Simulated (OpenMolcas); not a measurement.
# Mn²⁺ among point charges: CASSCF levels and susceptibility

Aim: the splitting of the states of Mn²⁺ in the field of 6 point charges, its lowest levels with spin-orbit coupling and its magnetic susceptibility.

Program: OpenMolcas 26.06. Level of theory: state-averaged CASSCF, spin-orbit coupling by RASSI with atomic mean-field integrals. These are calculated values, not measurements, unless marked.

1 further run of the same task is left out (it didn't finish).

**1. The system**

| Quantity | Value |
| --- | --- |
| Species | Mn²⁺ (manganese, Z = 25, 23 electrons) |
| Basis | ANO-RCC-VTZP [6s5p3d2f1g], 59 functions |
| Scalar Hamiltonian | DKH2, point nucleus |
| Inactive shells | 1s 2s 2p 3s 3p |
| Active space | 5 electrons in 5 orbitals (3d) |
| Some configurations of this space | 3d⁵ |
| Orbitals | optimised for each spin and parity, averaged over all roots |

Outer shells as boxes (Hund's rule):

3d5
```
3d [↑ ][↑ ][↑ ][↑ ][↑ ]
```

The ion sits among 6 point charges of -1.5 e arranged as a trigonal antiprism (D3d), 1.83 Å from the ion, with a polar angle of 46.0° against the regular 54.74°. The active orbitals were held to one l.

Each step is its own input file, run in one work folder so that later steps find the files of earlier ones. Labels, J, g values, rates, χT and fits are worked out afterwards by a script from the matrices that RASSI stores. The input lists half of the charges; inversion (Group=XYZ) makes the rest.

**2. One- and two-electron integrals**

File a.inp:

```
&GATEWAY
Coord
1

Mn 0.0 0.0 0.0
Basis=ANO-RCC-VTZP
Group=XYZ
NoMove
AngMom=0.0 0.0 0.0
AMFI
XField
3 Angstrom 0
0.000000 1.315902 1.271732 -1.500000
1.139604 -0.657951 1.271732 -1.500000
1.139604 0.657951 -1.271732 -1.500000
&SEWARD
```

Launch:

```
OMP_NUM_THREADS=1 MOLCAS_MEM=1689 MOLCAS_PROJECT=a pymolcas a.inp > a.log
```

Log:

```text
Basis set label: MN.ANO-RCC...6S5P3D2F1G.

      Electronic valence basis set:
      ------------------
      Associated Effective Charge  25.000000 au
      Associated Actual Charge     25.000000 au
      Nuclear Model: Point charge

      Shell  nPrim  nBasis  Cartesian Spherical Contaminant
         s      21       6        X
         p      15       5        X
         d      10       3                 X
         f       6       2                 X
         g       4       1                 X
                  Relativistic Douglas-Kroll-Hess integrals:
                    - DKH order of Hamiltonian: 2
                    - DKH order of Properties : 0
                  Atomic mean-field integrals
```

**3. Reference wave functions, sextets of even parity, 1 root**

File a.inp:

```
&RASSCF
FileOrb=start.orb
Symmetry=1
Spin=6
nActEl=5 0 0
Inactive=3 6
Ras2=5 0
CIRoot=1 1 1
SDav=1
CIMx=300
Iter=120 100
PrWF=0.3
OrbListing=Nothing
MaxOrb=0
SupSym
1
15 4 5 6 7 8 12 13 14 15 16 17 18 19 20 21
0
>>> COPY $Project.JobIph JOB001
```

start.orb holds the contracted functions of the basis, ordered by shell, or the orbitals of the step before.

Log, shortened:

```text
[...]
      Number of active orbitals                  5
[...]
      Spin quantum number                      2.5
[...]
      Active orbitals                            5   0
[...]
      Number of CSFs                             1
      Number of root(s) required                 1
[...]
      Convergence after 12 iterations
[...]
      Natural orbitals and occupation numbers for root  1
      sym 1:   1.000000   1.000000   1.000000   1.000000   1.000000
::    RASSCF root number  1 Total energy:  -1161.82698722
```

**4. Reference wave functions, quartets of even parity, 24 roots**

File a.inp:

```
&RASSCF
FileOrb=start.orb
Symmetry=1
Spin=4
nActEl=5 0 0
Inactive=3 6
Ras2=5 0
CIRoot=24 24 1
SDav=24
CIMx=300
Iter=120 100
PrWF=0.3
OrbListing=Nothing
MaxOrb=0
SupSym
1
15 4 5 6 7 8 12 13 14 15 16 17 18 19 20 21
0
>>> COPY $Project.JobIph JOB002
```

Log, shortened:

```text
[...]
      Number of active orbitals                  5
[...]
      Spin quantum number                      1.5
[...]
      Active orbitals                            5   0
[...]
      Number of CSFs                            24
      Number of root(s) required                24
[...]
      Convergence after 12 iterations
[...]
      Natural orbitals and occupation numbers for root  1
      sym 1:   1.440139   0.559861   1.000000   0.559860   1.440140
      Natural orbitals and occupation numbers for root  2
      sym 1:   1.358474   0.423448   1.006155   0.641526   1.570397
      Natural orbitals and occupation numbers for root  3
      sym 1:   1.447263   0.563451   1.000571   0.482436   1.506280
::    RASSCF root number  1 Total energy:  -1161.71245367
::    RASSCF root number  2 Total energy:  -1161.70889071
::    RASSCF root number  3 Total energy:  -1161.70889071
[...]
::    RASSCF root number 21 Total energy:  -1161.56429853
::    RASSCF root number 22 Total energy:  -1161.56168258
::    RASSCF root number 23 Total energy:  -1161.56168258
::    RASSCF root number 24 Total energy:  -1161.56007157
```

**5. Reference wave functions, doublets of even parity, 75 roots**

File a.inp:

```
&RASSCF
FileOrb=start.orb
Symmetry=1
Spin=2
nActEl=5 0 0
Inactive=3 6
Ras2=5 0
CIRoot=75 75 1
SDav=75
CIMx=300
Iter=120 100
PrWF=0.3
OrbListing=Nothing
MaxOrb=0
SupSym
1
15 4 5 6 7 8 12 13 14 15 16 17 18 19 20 21
0
>>> COPY $Project.JobIph JOB003
```

Log, shortened:

```text
[...]
      Number of active orbitals                  5
[...]
      Spin quantum number                      0.5
[...]
      Active orbitals                            5   0
[...]
      Number of CSFs                            75
      Number of root(s) required                75
[...]
      Convergence after 10 iterations
[...]
      Natural orbitals and occupation numbers for root  1
      sym 1:   0.144111   0.144111   0.999089   1.856345   1.856345
      Natural orbitals and occupation numbers for root  2
      sym 1:   1.854449   0.155901   1.800084   0.183241   1.006324
      Natural orbitals and occupation numbers for root  3
      sym 1:   1.006506   1.799954   0.175214   0.163751   1.854577
::    RASSCF root number  1 Total energy:  -1161.65900269
::    RASSCF root number  2 Total energy:  -1161.65300141
::    RASSCF root number  3 Total energy:  -1161.65300141
[...]
::    RASSCF root number 27 Total energy:  -1161.59610520
::    RASSCF root number 28 Total energy:  -1161.59094176
::    RASSCF root number 29 Total energy:  -1161.58413894
::    RASSCF root number 30 Total energy:  -1161.58242975
```

**6. State interaction with spin-orbit coupling**

File a.inp:

```
&RASSI
NrOfJobIphs=3 1 24 75
1
1 2 3 4 5 6 7 8 9 10 11 12 13 14 15 16 17 18 19 20 21 22 23 24
1 2 3 4 5 6 7 8 9 10 11 12 13 14 15 16 17 18 19 20 21 22 23 24 25 26 27
28 29 30 31 32 33 34 35 36 37 38 39 40 41 42 43 44 45 46 47 48 49 50 51
52 53 54 55 56 57 58 59 60 61 62 63 64 65 66 67 68 69 70 71 72 73 74 75
IphNames
JOB001
JOB002
JOB003
EJob
SpinOrbit
DIPRint=1.0
SOCoupling=1000.0
Subsets=2
Property=9
'ANGMOM' 1 'ANGMOM' 2 'ANGMOM' 3 'MLTPL  1' 1 'MLTPL  1' 2 'MLTPL  1' 3
'AMFI' 1 'AMFI' 2 'AMFI' 3
SOProperty=3
'ANGMOM' 1 'ANGMOM' 2 'ANGMOM' 3
```

Launch:

```
OMP_NUM_THREADS=1 MOLCAS_MEM=1689 MOLCAS_PROJECT=a pymolcas a.inp > a.log
```

Log:

```text
SPIN-FREE ENERGIES:
  (Shifted by EMIN (a.u.) =      -1161.8269872180)

 SF State       Relative EMIN(au)   Rel lowest level(eV)    D:o, cm**(-1)      L_eff

     1             0.0000000000        0.0000000000              0.0000         0.0
     2             0.1145335467        3.1166165780          25137.2079         3.5
     3             0.1180965040        3.2135695853          25919.1867         2.9
     4             0.1180965117        3.2135697944          25919.1884         2.9
     5             0.1210429075        3.2937453089          26565.8475         3.8
     6             0.1321018031        3.5946731891          28992.9945         3.7
     7             0.1321018299        3.5946739183          28993.0004         3.7
     8             0.1395783003        3.7981190419          30633.8960         3.9
     9             0.1395783003        3.7981190419          30633.8960         3.9
    10             0.1449018513        3.9429802439          31802.2804         4.0
    11             0.1584093206        4.3105372089          34766.8273         3.0
    12             0.1584093267        4.3105373743          34766.8286         3.0
    26             0.1679845308        4.5710919519          36868.3430         4.9
    13             0.1696217345        4.6156425331          37227.6676         1.7
    14             0.1706256212        4.6429596810          37447.9953         2.5
    15             0.1706256443        4.6429603111          37448.0004         2.5
    16             0.1724046192        4.6913686840          37838.4402         2.1
    27             0.1739858084        4.7343950348          38185.4712         5.1
    28             0.1739858101        4.7343950792          38185.4715         5.1
    29             0.1816556472        4.9431019796          39868.8062         5.5
    30             0.1823842064        4.9629270857          40028.7065         5.3
    31             0.1823842164        4.9629273581          40028.7087         5.3
    32             0.1864186376        5.0727095525          40914.1618         5.0
    33             0.1864343729        5.0731377296          40917.6153         5.2
    34             0.1886038682        5.1321727061          41393.7645         5.3
    35             0.1886038694        5.1321727383          41393.7647         5.3
    17             0.1929888221        5.2514933787          42356.1506         1.9
    18             0.1929888510        5.2514941654          42356.1569         1.9
    36             0.1970358250        5.3616179394          43244.3651         5.8
    37             0.1970358267        5.3616179833          43244.3654         5.8
    38             0.1980093113        5.3881078509          43458.0206         5.7
    39             0.2075851375        5.6486793566          45559.6715         4.4
    40             0.2075851503        5.6486797047          45559.6743         4.4
    41             0.2113536400        5.7512255321          46386.7622         4.7
    42             0.2158841885        5.8745080382          47381.1027         3.7
    43             0.2158841908        5.8745080991          47381.1032         3.7
    44             0.2195603925        5.9745426450          48187.9362         3.8
    45             0.2195604105        5.9745431357          48187.9402         3.8
    46             0.2230580506        6.0697187690          48955.5834         4.4
    47             0.2246991582        6.1143755827          49315.7649         4.0
Eigenvalues of complex Hamiltonian:
   -----------------------------------
  (Shifted by EMIN (a.u.) =      -1161.8269872180)

 SO State       Relative EMIN(au)   Rel lowest level(eV)    D:o, cm**(-1)     J-value

     1            -0.0000709096        0.0000000000              0.0000         1.2
     2            -0.0000709096        0.0000000000              0.0000         1.2
     3            -0.0000685062        0.0000654013              0.5275         2.1
     4            -0.0000685062        0.0000654013              0.5275         2.1
     5            -0.0000673084        0.0000979957              0.7904         2.5
     6            -0.0000673084        0.0000979957              0.7904         2.5
     7             0.1144097786        3.1151782259          25125.6069         2.9
     8             0.1144097786        3.1151782259          25125.6069         2.9
     9             0.1144164918        3.1153608999          25127.0802         2.7
    10             0.1144164918        3.1153608999          25127.0802         2.7
    11             0.1170159402        3.1860954954          25697.5932         2.6
    12             0.1170159402        3.1860954954          25697.5932         2.6
    13             0.1176780515        3.2041124617          25842.9098         2.9
    14             0.1176780515        3.2041124617          25842.9098         2.9
    15             0.1182925677        3.2208342990          25977.7806         2.9
    16             0.1182925677        3.2208342990          25977.7806         2.9
    17             0.1188651105        3.2364139834          26103.4392         2.7
    18             0.1188651105        3.2364139834          26103.4392         2.7
    19             0.1209827531        3.2940379734          26568.2080         3.3
    20             0.1209827531        3.2940379734          26568.2080         3.3
    21             0.1209957356        3.2943912446          26571.0573         2.9
    22             0.1209957356        3.2943912446          26571.0573         2.9
    23             0.1315994737        3.5829336569          28898.3088         3.5
    24             0.1315994737        3.5829336569          28898.3088         3.5
    25             0.1319108951        3.5914078654          28966.6579         3.8
    26             0.1319108951        3.5914078654          28966.6579         3.8
    27             0.1322159362        3.5997084567          29033.6067         3.8
    28             0.1322159362        3.5997084567          29033.6067         3.8
    29             0.1325114864        3.6077507891          29098.4725         3.5
    30             0.1325114864        3.6077507891          29098.4725         3.5
    31             0.1394625927        3.7969000278          30624.0640         2.5
    32             0.1394625927        3.7969000278          30624.0640         2.5
    33             0.1395200785        3.7984642934          30636.6807         2.8
    34             0.1395200785        3.7984642934          30636.6807         2.8
    35             0.1395260575        3.7986269915          30637.9929         2.4
    36             0.1395260575        3.7986269915          30637.9929         2.4
    37             0.1395417257        3.7990533456          30641.4317         2.8
    38             0.1395417257        3.7990533456          30641.4317         2.8
    39             0.1448141597        3.9425235831          31798.5972         4.2
    40             0.1448141597        3.9425235831          31798.5972         4.2
    41             0.1448299957        3.9429545014          31802.0728         4.0
Weights of the five most important spin-orbit-free states for each spin-orbit state.

 SO State  Total energy (au)           Spin-free states, spin, and weights
 -------------------------------------------------------------------------------------------------------
    1        -0.000071       1 2.5  0.9995    4 1.5  0.0001    3 1.5  0.0001   17 1.5  0.0001   18 1.5  0.0001
    2        -0.000071       1 2.5  0.9995    4 1.5  0.0001    3 1.5  0.0001   17 1.5  0.0001   18 1.5  0.0001
    3        -0.000069       1 2.5  0.9995   13 1.5  0.0001    4 1.5  0.0001    3 1.5  0.0001    2 1.5  0.0001
    4        -0.000069       1 2.5  0.9995   13 1.5  0.0001    3 1.5  0.0001    4 1.5  0.0001    2 1.5  0.0001
    5        -0.000067       1 2.5  0.9996   13 1.5  0.0002    2 1.5  0.0001    4 1.5  0.0000    3 1.5  0.0000
    6        -0.000067       1 2.5  0.9996   13 1.5  0.0002    2 1.5  0.0001    4 1.5  0.0000    3 1.5  0.0000
    7         0.114410       2 1.5  0.9944    3 1.5  0.0012    4 1.5  0.0012    7 1.5  0.0005    6 1.5  0.0005
    8         0.114410       2 1.5  0.9944    3 1.5  0.0012    4 1.5  0.0012    7 1.5  0.0005    6 1.5  0.0005
    9         0.114416       2 1.5  0.9927    5 1.5  0.0041    4 1.5  0.0009    3 1.5  0.0009    6 1.5  0.0002
   10         0.114416       2 1.5  0.9927    5 1.5  0.0041    4 1.5  0.0009    3 1.5  0.0009    6 1.5  0.0002
   11         0.117016       3 1.5  0.4967    4 1.5  0.4967    6 1.5  0.0015    7 1.5  0.0015   12 1.5  0.0004
   12         0.117016       3 1.5  0.4967    4 1.5  0.4967    6 1.5  0.0015    7 1.5  0.0015   12 1.5  0.0004
```

Time for these steps: 29 s (1 thread of Intel Xeon Platinum 8375C at 2.90GHz (Ice Lake), shared host).

Spin-free states, with their symmetry labels:

| state | degeneracy | E (cm-1) | free-ion L (%) |
| --- | --- | --- | --- |
| 6A1 | 1 | 0 | S (100) |
| 4A2 | 1 | 25137 | G (73) |
| 4E | 2 | 25919 | G (48) |
| 4A1 | 1 | 26566 | G (82) |
| 4E | 2 | 28993 | G (77) |
| 4E | 2 | 30634 | G (98) |
| 4A1 | 1 | 31802 | G (100) |
| 4E | 2 | 34767 | D (50) |
| 2A1 | 1 | 36868 | I (43) |
| 4A2 | 1 | 37228 | P (82) |
| 4E | 2 | 37448 | D (68) |
| 4A1 | 1 | 37838 | D (94) |
| 2E | 2 | 38185 | I (54) |
| 2A2 | 1 | 39869 | I (70) |
| 2E | 2 | 40029 | I (65) |
| 2A2 | 1 | 40914 | I (55) |
| 2A1 | 1 | 40918 | I (67) |
| 2E | 2 | 41394 | I (63) |
| 4E | 2 | 42356 | P (55) |
| 2E | 2 | 43244 | I (88) |
| 2A1 | 1 | 43458 | I (88) |
| 2E | 2 | 45560 | I (38) |
| 2A1 | 1 | 46387 | I (55) |
| 2E | 2 | 47381 | D (55) |

With spin-orbit coupling:

```tsv
E (cm-1)	Degeneracy	Label	2S+1	g
0.0	2	E1/2	6	0.00 0.00 10.01
0.5	2	E3/2	6	0.00 0.00 6.01
0.8	2	E1/2	6	2.00 6.01 6.01
25126	2	E1/2	4	2.21 3.81 3.81
25127	2	E3/2	4	0.00 0.00 6.66
25698	2	E1/2	4	0.01 0.01 7.35
25843	2	E3/2	4	0.00 0.00 3.31
25978	2	E1/2	4	0.01 0.01 0.77
26103	2	E1/2	4	0.21 0.21 4.89
26568	2	E1/2	4	1.79 4.03 4.03
26571	2	E3/2	4	0.00 0.00 5.31
28898	2	E1/2	4	0.01 0.01 7.49
28967	2	E1/2	4	0.08 0.08 3.67
29034	2	E3/2	4	0.00 0.00 0.40
29098	2	E1/2	4	0.00 0.00 4.11
30624	2	E1/2	4	0.15 0.15 0.52
30637	2	E1/2	4	0.11 0.11 3.58
30638	2	E1/2	4	0.01 0.01 11.71
30641	2	E3/2	4	0.00 0.00 8.65
31799	2	E1/2	4	2.00 3.89 3.89
31802	2	E3/2	4	0.00 0.00 5.99
34680	2	E1/2	4	0.00 0.00 7.36
34723	2	E3/2	4	0.00 0.00 3.43
34780	2	E1/2	4	0.50 1.02 1.02
```

The table of states holds 24 of 67 computed; the rest, higher up, is left out. Principal g values are given for doublets only; a zero marks a field direction without first-order Zeeman splitting.

Powder χT (cm³ K/mol): 4.37 at 2 K, 4.38 at 5 K, 4.39 at 10 K, 4.39 at 20 K, 4.39 at 50 K, 4.39 at 100 K, 4.39 at 150 K, 4.39 at 200 K, 4.39 at 250 K, 4.39 at 300 K.

Orbitals of the lowest block (energies include the constant potential of the surroundings):

| shell | space | energy (hartree) | mean occupation | ⟨r²⟩ (bohr²) |
| --- | --- | --- | --- | --- |
| 1s | inactive | -240.5615 | 2.000 | 0.00495 |
| 2s | inactive | -27.6002 | 2.000 | 0.0910 |
| 2p | inactive | -22.9600 | 6.000 | 0.0745 |
| 3s | inactive | -1.9495 | 2.000 | 0.839 |
| 3p | inactive | -0.5643 | 6.000 | 0.969 |
| 3d | RAS2 |  | 5.000 | 1.66 |

**7. Results**

| quantity | value |
| --- | --- |
| method | CASSCF |
| spin-free ground state | 6A1, 1-fold in its orbital part |
| lowest level | 2-fold E1/2, g = 0.00, 0.00, 10.01 |
| next level | 0.5 cm⁻¹ |
| χT at 300 K | 4.39 cm³ K/mol |
| effective moment at 300 K | 5.92 μB |

In words: The spin-free ground state (6A1) comes to 100 % from free-ion S terms and keeps the highest spin of the shell. χT at 300 K is 4.39, against 4.39 cm³ K/mol for the spin alone, as a half-filled shell (L = 0) has no orbital moment. An active space of the d shell alone favours high spin; real ions in strong fields can be low spin. The field of point charges can differ much from that of real complexes. With metal d orbitals alone active, the gaps between spin states are rough; where two lie within a few thousand cm-1, their order is open. Point charges carry no covalency, so the field is a model and not that of real ligands.
